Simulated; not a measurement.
# BaTe: a closer look at a trial structure, part 2 of 2

The task, for BaTe: measure the bulk modulus from energies at several volumes.

DFT PBE, scalar-relativistic, plane waves, PAW. Earlier steps stand in the parts before.

## 8. Point at V/V0 = 0.91

input.yaml

```yaml
crystal:
  lattice:
    - [4.6429169689, 0.0, 0.0]
    - [-2.3214584845, 4.0208840428, 0.0]
    - [0.0, 0.0, 4.3033345791]
  atoms:
    - { symbol: Ba, position: [0.3333333333, 0.6666666667, 0.0] }
    - { symbol: Te, position: [0.6666666667, 0.3333333333, 0.5] }
basis:
  ecutwfc: 420
kpoints:
  mp_grid: { grid: [6, 6, 6] }
hamiltonian:
  xc: pbe
scf:
  occupations: { method: gaussian, width: 0.02 }
output:
  forces: true
  stress: true
  eigenvalues: true
relax:
  adjacent_minimum: "off"
  f_tol: 0.01
  max_steps: 30
  cell: { stress_tol: 0.1, fix: [volume] }
```

The run is started by

```sh
$ dft run input.yaml --threads 1 --pin off --max-ram 2560MiB --backend cpu --events-out ev --progress --plain --runs-dir out
```

The log of the run, cut to the lines that bear on the results:

```text
Warning: RAYON_NUM_THREADS=1 ignored (pool sized by the plan → 1); use --threads N
[...]
Pseudopotentials: kind: paw
Pseudopotential: Ba, paw, valence charge 10, recommended cutoff 420 eV (normal), Ba.paw
Pseudopotential: Te, paw, valence charge 16, recommended cutoff 420 eV (normal), Te.paw
Functional definition: PBE
[...]
Crystal: 2 atoms, lattice volume = 80.337 Å³
Basis set: ecut = 420 eV, 1605 PW (Γ), exchange–correlation on 64×64×60 points (8 copies of the dense FFT grid, shifted against one another)
Bands: 17, of which v1, the nominal top of the filled ones, is band 13 counted from 1 (12 counted from 0)
Symmetry: 12 space group operations
Space group: P-6m2 (ITA 187), of the structure as read, at distance tolerance 4.3e-5 Å
k-points: 28 of 216 (time reversal used)
[...]
--- Stress (GPa, compression-positive) ---
        3.079726       0.000000       0.000000
        0.000000       3.079726       0.000000
        0.000000       0.000000       3.077583
  P = ⅓ Tr σ = 3.0790 GPa (30.790 kbar)
--- Band table (eV; the first three rows and the last of 28) ---
  k-point 0: bands = ["-27.7039", "-27.7039", "-27.6991", "-27.6925", "-27.6925", "-19.7359", "-4.9060", "-4.9060", "-4.8270", "-2.4705", "6.7234", "6.7234", "7.4500", "8.8092", "10.1782", "12.1348", "12.1348"]
[...]
--- Relaxed structure (2 steps of the walk, 2 accepted, 1 SCFs on fresh bases) ---
  F+E_penalty+E_count = -12932.83102896 eV   max|allowed force component| = 4.626e-18 eV/Å   (the final SCF, on the basis selected at the relaxed cell)
  cell:  # Å, volume = 80.3374 Å³
    - [4.633038841816594, 2.8806207001524607e-11, 0.0]
    - [-2.316519420933244, 4.0123293337188, 0.0]
    - [0.0, 0.0, 4.321704467286197]
  atoms:
    - { symbol: Ba, position: [0.3333333333333334, 0.6666666666666667, 0.0] }
    - { symbol: Te, position: [0.6666666666666667, 0.33333333333333337, 0.5000000000000001] }
```

Wall time 7.6 s (1 thread of Intel Xeon 6975P-C (Granite Rapids), shared host); peak memory 0.43 GiB.

Relaxation path:

| step | E - E(step 1) (eV/cell) | largest force component (eV/Å) | pressure (GPa) | volume (Å³) |
| --- | --- | --- | --- | --- |
| 1 | 0.0000 | 0.0000 | 3.12 | 80.34 |
| 2 | -0.0004 | 0.0000 | 3.08 | 80.34 |
| 3 | -0.0004 | 0.0000 | 3.08 | 80.34 |

Step 1 is the start. Step 3 repeats the geometry before it on a plane-wave basis chosen anew for that cell, so its energy need not be comparable with the rows above.

|  | before | after | change |
| --- | --- | --- | --- |
| a (Å) | 4.643 | 4.633 | -0.2 % |
| b (Å) | 4.643 | 4.633 | -0.2 % |
| c (Å) | 4.303 | 4.322 | +0.4 % |
| volume (Å³/atom) | 40.17 | 40.17 | 0.0 % |
| shortest distance (Å) | 3.437 | 3.439 | 0.0 % |
| space group (0.01 Å) | P-6m2 | P-6m2 | same |

The run keeps the 12 symmetry operations of the start, so it could not have lowered the symmetry.

## 9. Point at V/V0 = 1.10

input.yaml: that of step 8 with these lines changed.

```diff
@@ -2,5 +2,5 @@
   lattice:
-    - [4.6429169689, 0.0, 0.0]
-    - [-2.3214584845, 4.0208840428, 0.0]
-    - [0.0, 0.0, 4.3033345791]
+    - [4.9767160253, 0.0, 0.0]
+    - [-2.4883580126, 4.3099625054, 0.0]
+    - [0.0, 0.0, 4.5274380828]
   atoms:
```

The run is started by

```sh
$ dft run input.yaml --threads 1 --pin off --max-ram 2560MiB --backend cpu --events-out ev --progress --plain --runs-dir out
```

The log of the run, cut to the lines that bear on the results:

```text
[...]
relax step   3: F+E_penalty+E_count = -12932.83946519 eV  Δ(F+E_penalty+E_count) = +3.185e-6 eV  max|allowed force component| = 5.204e-18 eV/Å  Δτ_max = 0.0000 Å  P = -2.089 GPa  Ω = 97.111 Å³  fix = [volume]  reactions: volume -2.089 GPa  stress off target by 1.37e-2 GPa on what of the [...]
SCF converged after 5 iterations
Free energy (F): -12932.839465 eV
[...]
E sigma→0 (E₀):  -12932.839465 eV
Fermi energy:    6.358686 eV
[...]
--- Forces (eV/Å), atoms counted from 1 ---
  atom   1  Ba     0.00000000    -0.00000000    -0.00000000
  atom   2  Te    -0.00000000    -0.00000000    -0.00000000
[...]
--- Stress (GPa, compression-positive) ---
       -2.081888      -0.000000      -0.000000
        0.000000      -2.081888      -0.000000
       -0.000000      -0.000000      -2.102438
  P = ⅓ Tr σ = -2.0887 GPa (-20.887 kbar)
--- Band table (eV; the first three rows and the last of 28) ---
  k-point 0: bands = ["-29.5223", "-29.5223", "-29.5190", "-29.5190", "-29.5183", "-22.1407", "-7.2789", "-7.2789", "-7.1866", "-3.9950", "4.8907", "4.8907", "5.5399", "7.1775", "7.6478", "9.8172", "9.8172"]
[...]
--- Relaxed structure (2 steps of the walk, 2 accepted, 1 SCFs on fresh bases) ---
  F+E_penalty+E_count = -12932.83946519 eV   max|allowed force component| = 5.204e-18 eV/Å   (the final SCF, on the basis selected at the relaxed cell)
  cell:  # Å, volume = 97.1111 Å³
    - [4.984399245885774, -2.8912059475415905e-11, 0.0]
    - [-2.4921996229178482, 4.316616369555535, 0.0]
    - [0.0, 0.0, 4.513491168191055]
  atoms:
    - { symbol: Ba, position: [0.33333333333333326, 0.6666666666666665, 0.0] }
    - { symbol: Te, position: [0.6666666666666665, 0.33333333333333315, 0.49999999999999994] }
```

Wall time 8.5 s (1 thread of Intel Xeon 6975P-C (Granite Rapids), shared host); peak memory 0.46 GiB.

## 10. The cell scaled to 0.88 of its volume

input.yaml: that of step 9 with these lines changed.

```diff
@@ -2,5 +2,5 @@
   lattice:
-    - [4.9767160253, 0.0, 0.0]
-    - [-2.4883580126, 4.3099625054, 0.0]
-    - [0.0, 0.0, 4.5274380828]
+    - [4.5815563712, 0.0, 0.0]
+    - [-2.2907781856, 3.9677442063, 0.0]
+    - [0.0, 0.0, 4.2736815539]
   atoms:
```

The run is started by

```sh
$ dft run input.yaml --threads 1 --pin off --max-ram 2560MiB --backend cpu --events-out ev --progress --plain --runs-dir out
```

The log of the run, cut to the lines that bear on the results:

```text
[...]
relax step   3: F+E_penalty+E_count = -12932.76897277 eV  Δ(F+E_penalty+E_count) = -1.049e-6 eV  max|allowed force component| = 2.082e-17 eV/Å  Δτ_max = 0.0000 Å  P = +4.463 GPa  Ω = 77.689 Å³  fix = [volume]  reactions: volume +4.463 GPa  stress off target by 5.70e-3 GPa on what of the [...]
SCF converged after 5 iterations
Free energy (F): -12932.768973 eV
[...]
E sigma→0 (E₀):  -12932.768973 eV
Fermi energy:    8.472368 eV
[...]
--- Forces (eV/Å), atoms counted from 1 ---
  atom   1  Ba    -0.00000000     0.00000000     0.00000000
  atom   2  Te    -0.00000000    -0.00000000    -0.00000000
[...]
--- Stress (GPa, compression-positive) ---
        4.465554       0.000000       0.000000
        0.000000       4.465554       0.000000
        0.000000       0.000000       4.457011
  P = ⅓ Tr σ = 4.4627 GPa (44.627 kbar)
--- Band table (eV; the first three rows and the last of 28) ---
  k-point 0: bands = ["-27.3455", "-27.3455", "-27.3406", "-27.3320", "-27.3320", "-19.2829", "-4.4547", "-4.4547", "-4.3871", "-2.1672", "7.0969", "7.0969", "7.8281", "9.1167", "10.6758", "12.5783", "12.5783"]
[...]
--- Relaxed structure (2 steps of the walk, 2 accepted, 1 SCFs on fresh bases) ---
  F+E_penalty+E_count = -12932.76897277 eV   max|allowed force component| = 2.082e-17 eV/Å   (the final SCF, on the basis selected at the relaxed cell)
  cell:  # Å, volume = 77.6889 Å³
    - [4.570384733685641, -1.2433351217469215e-18, 1.723267328976441e-35]
    - [-2.2851923668428205, 3.9580692844403416, 6.30759619917133e-36]
    - [1.6074659350712508e-35, 1.6074659350712508e-35, 4.294599868451191]
  atoms:
    - { symbol: Ba, position: [0.33333333333333337, 0.6666666666666667, 3.3409558876152446e-52] }
    - { symbol: Te, position: [0.6666666666666666, 0.3333333333333333, 0.5000000000000001] }
```

It took 7.2 s on 1 thread of Intel Xeon 6975P-C (Granite Rapids), shared host; peak memory 0.44 GiB.

## 11. Variant: dr2_threshold 1.0e-09

input.yaml

```yaml
crystal:
  lattice:
    - [4.5703847337, 0.0, 0.0]
    - [-2.2851923668, 3.9580692844, 0.0]
    - [0.0, 0.0, 4.2945998685]
  atoms:
    - { symbol: Ba, position: [0.3333333333, 0.6666666667, 0.0] }
    - { symbol: Te, position: [0.6666666667, 0.3333333333, 0.5] }
basis:
  ecutwfc: 420
kpoints:
  mp_grid: { grid: [6, 6, 6] }
hamiltonian:
  xc: pbe
scf:
  occupations: { method: gaussian, width: 0.02 }
  convergence: { dr2_threshold: 1.0e-09 }
output:
  forces: true
  eigenvalues: true
  stress: true
```

The run is started by

```sh
$ dft run input.yaml --threads 1 --pin off --max-ram 2560MiB --backend cpu --events-out ev --progress --plain --runs-dir out
```

The log of the run:

```text
Warning: output.stress: scf.convergence.dr2_threshold = 1e-9 eV is looser than the 2e-10 eV advised for a printed stress (1e-10 eV for each atom of the cell: 2). What an SCF threshold leaves in a stress goes as its square root, and in the free energy as the threshold itself, and one threshold admits the most on a small cell: of the crystals measured, under no hybrid functional and no lock of the moments, on runs that ended without the residual-converged pass, on stresses that held no estimate of that error, the worst erred by over 100 MPa in a component at 1e-7 eV an atom and by under 5 at 1e-10. Set scf.convergence.dr2_threshold to 2e-10 eV or tighter. The threshold is an SCF's pass mark: one that does not reach it within its budget of iterations ends unconverged, or closes short of it on a stop that the run arms, and scf.convergence.dr2_threshold's page says what that costs each kind of run
Warning: RAYON_NUM_THREADS=1 ignored (pool sized by the plan → 1); use --threads N
Engine: dft, x86_64-unknown-linux-gnu
[... 4 set-up lines as earlier in the session ...]
  parameter kappa = 0.804
  parameter beta = 0.06672455060314922
  exchange = pbe_x(kappa = kappa, mu = beta*pi^2/3)
  correlation = pbe_c(beta = beta)
Crystal: 2 atoms, lattice volume = 77.689 Å³
Basis set: ecut = 420 eV, 1533 PW (Γ), exchange–correlation on 64×64×60 points (8 copies of the dense FFT grid, shifted against one another)
Bands: 17, of which v1, the nominal top of the filled ones, is band 13 counted from 1 (12 counted from 0)
[... 2 set-up lines as earlier in the session ...]
k-points: 28 of 216 (time reversal used)
Non-local potential: Ba, projectors of the file, l = 0: 3, l = 1: 2, l = 2: 2, l = 3: 2
Non-local potential: Te, projectors of the file, l = 0: 2, l = 1: 2, l = 2: 2, l = 3: 2
PAW form: soft (Blöchl's): semilocal exchange-correlation on the pseudo side does not see the compensation charge
PAW one-centre angular grid: Ba, 194 points (default); XC on 64 Gauss nodes
PAW one-centre angular grid: Te, 590 points (default); XC on 64 Gauss nodes
Initial density: superposition of atomic densities (neutral atoms: chi_scale 0, normalization atom), corrected by the library's trained network
Initial wavefunctions: pseudopotential atomic-orbital guess
Functional: x = pbe(κ = 0.804, μ = 0.2195149727645171), c = pbe(β = 0.06672455060314922)
SCF iter   1: F=—  HF=-12932.766864 eV  |F-HF|=—  |Δ(HF+E_count)|=         —  Δρ=1.31e-3  dr2=9.46e-4  ethr=1.77e-3  ⟨swp⟩=10.9  Hψ=3286  notcnv=0
preconditioner: auto → Resta (q_TF=auto, 2.273 Å⁻¹)  ε∞=3.0  [insulator: Δε(μ)=1.310 eV  Ē_g=11.211 eV  σ=0.020 eV  W_gap=1.00  n_scr=20 (ndim 8)  ℏωp=15.8 eV  f_vac=0.043  D(μ)=0.00/eV (n_scr^D=0)  ε∞_Penn≈3.0]
SCF iter   2: F=—  HF=-12932.768172 eV  |F-HF|=—  |Δ(HF+E_count)|=   1.31e-3  Δρ=7.33e-4  dr2=2.17e-4  ethr=3.64e-6  ⟨swp⟩=2.5  Hψ=1200  notcnv=0
SCF iter   3: F=—  HF=-12932.768877 eV  |F-HF|=—  |Δ(HF+E_count)|=   7.05e-4  Δρ=2.51e-4  dr2=3.17e-5  ethr=8.34e-7  ⟨swp⟩=2.0  Hψ=779  notcnv=0
SCF iter   4: F=—  HF=-12932.768967 eV  |F-HF|=—  |Δ(HF+E_count)|=   9.01e-5  Δρ=3.80e-5  dr2=1.29e-6  ethr=1.22e-7  ⟨swp⟩=2.9  Hψ=879  notcnv=0
SCF iter   5: F=—  HF=-12932.768972 eV  |F-HF|=—  |Δ(HF+E_count)|=   5.41e-6  Δρ=1.23e-5  dr2=1.79e-7  ethr=4.96e-9  ⟨swp⟩=2.0  Hψ=658  notcnv=0
SCF iter   6: F=—  HF=-12932.768973 eV  |F-HF|=—  |Δ(HF+E_count)|=   2.98e-7  Δρ=2.10e-6  dr2=6.26e-9  ethr=6.87e-10  ⟨swp⟩=2.0  Hψ=668  notcnv=0
SCF iter   7: F=-12932.768973 eV  HF=-12932.768973 eV  |F-HF|=6.33e-10  |Δ(HF+E_count)|=   2.63e-8  Δρ=4.51e-7  dr2=2.31e-10  ethr=3.85e-12  ⟨swp⟩=6.8  Hψ=2583  notcnv=0
SCF 1 converged in 7 iterations: F = -12932.768973 eV  dr2 = 2.31e-10
SCF converged after 7 iterations
Free energy (F): -12932.768973 eV
Harris-Foulkes:  -12932.768973 eV  (|F-HF|=6.33e-10)
Internal energy: -12932.768973 eV  (E = F + TS)
E sigma→0 (E₀):  -12932.768973 eV
Fermi energy:    8.472374 eV
--- Per-component energies (eV) ---
  E_band       = -303.841302
  E_kinetic    = 352.336705
  E_local      = -1759.921327  (includes V_loc(G=0)·N_el)
  E_nonlocal   = -252.489109
  E_hartree    = 1007.895997
  E_xc         = -294.450815
  E_vxc        = -242.583130  (∫ρ·V_xc dr)
  E_paw        = -9888.924785  (= ΣΔE_a)
  E_vpaw       = -416.976062  (= ΣTr[D̂ρ^β])
  E_aug_tail   = -0.000198  (compensation charges beyond the density's cutoff)
  E_ewald      = -2097.215441
  E_smearing   = -0.000000  (= −TS)
  E_closure    = 0.000000  (closes the sum)
  Σ components = -12932.768973   (vs F -12932.768973, Δ=0.00e0)
--- Forces (eV/Å), atoms counted from 1 ---
  atom   1  Ba     0.00000000     0.00000000     0.00000000
  atom   2  Te     0.00000000    -0.00000000     0.00000000
  max |Σ_I F_I| component: 3.47e-18 eV/Å
--- Stress (GPa, compression-positive) ---
        4.465512       0.000000       0.000000
       -0.000000       4.465512       0.000000
        0.000000       0.000000       4.457037
  P = ⅓ Tr σ = 4.4627 GPa (44.627 kbar)
--- Band table (eV; the first three rows and the last of 28) ---
  k-point 0: bands = ["-27.3455", "-27.3455", "-27.3406", "-27.3320", "-27.3320", "-19.2829", "-4.4547", "-4.4547", "-4.3871", "-2.1672", "7.0969", "7.0969", "7.8281", "9.1167", "10.6758", "12.5783", "12.5783"]
  k-point 1: bands = ["-27.3456", "-27.3456", "-27.3402", "-27.3320", "-27.3320", "-19.2759", "-4.6292", "-4.4411", "-4.4411", "-1.8576", "6.7374", "7.1555", "7.1555", "10.0471", "11.1705", "11.4813", "11.4813"]
  k-point 2: bands = ["-27.3459", "-27.3459", "-27.3393", "-27.3320", "-27.3320", "-19.2619", "-5.0074", "-4.4137", "-4.4137", "-1.3093", "5.4538", "7.2605", "7.2605", "10.8684", "10.8684", "11.6055", "12.0552"]
  k-point 27: bands = ["-27.3465", "-27.3462", "-27.3385", "-27.3316", "-27.3315", "-19.2271", "-4.7351", "-4.6900", "-4.6077", "-1.6895", "5.4712", "6.0289", "7.2313", "10.8377", "12.5132", "12.7741", "14.1394"]
```

Run time: 2.1 s. Hardware: 1 thread of Intel Xeon 6975P-C (Granite Rapids), shared host; peak memory 0.42 GiB.

```csv
run,ending,energy change,pressure (GPa),gap (eV),force (eV/Å),cycles,time
step 10,converged,0,4.5,1.29,0.00,-,7.2 s
variant,converged,0.0 meV/atom,4.5,1.29,0.00,7,2.1 s
```

The changed convergence setting doesn't alter the result here (within 0.5 meV/atom).

## 12. Equation of state

```csv
volume (Å³/atom),energy above the lowest point (meV/atom),pressure (GPa),gap on the mesh (eV)
38.844,66.4,4.46,1.29
40.169,35.3,3.08,1.36
41.493,14.9,1.89,1.42
42.817,3.6,0.88,1.48
44.141,0.0,0.01,1.52
45.466,3.1,-0.74,1.56
46.790,11.9,-1.38,1.60
48.556,31.1,-2.09,1.64
```

## 13. Results

The summary covers parts 1 to 2.

| quantity | value |
| --- | --- |
| equilibrium volume of the fit | 44.16 Å³/atom |
| bulk modulus | 27 GPa |
| its pressure derivative | 4.1 |

**Reading.** The fit puts the minimum at 44.16 Å³/atom with B = 27 GPa and B' = 4.1. The gap on the mesh goes from 1.29 eV at the smallest volume to 1.64 eV at the largest. Spin-orbit coupling is left out, which matters for the bands of Te.
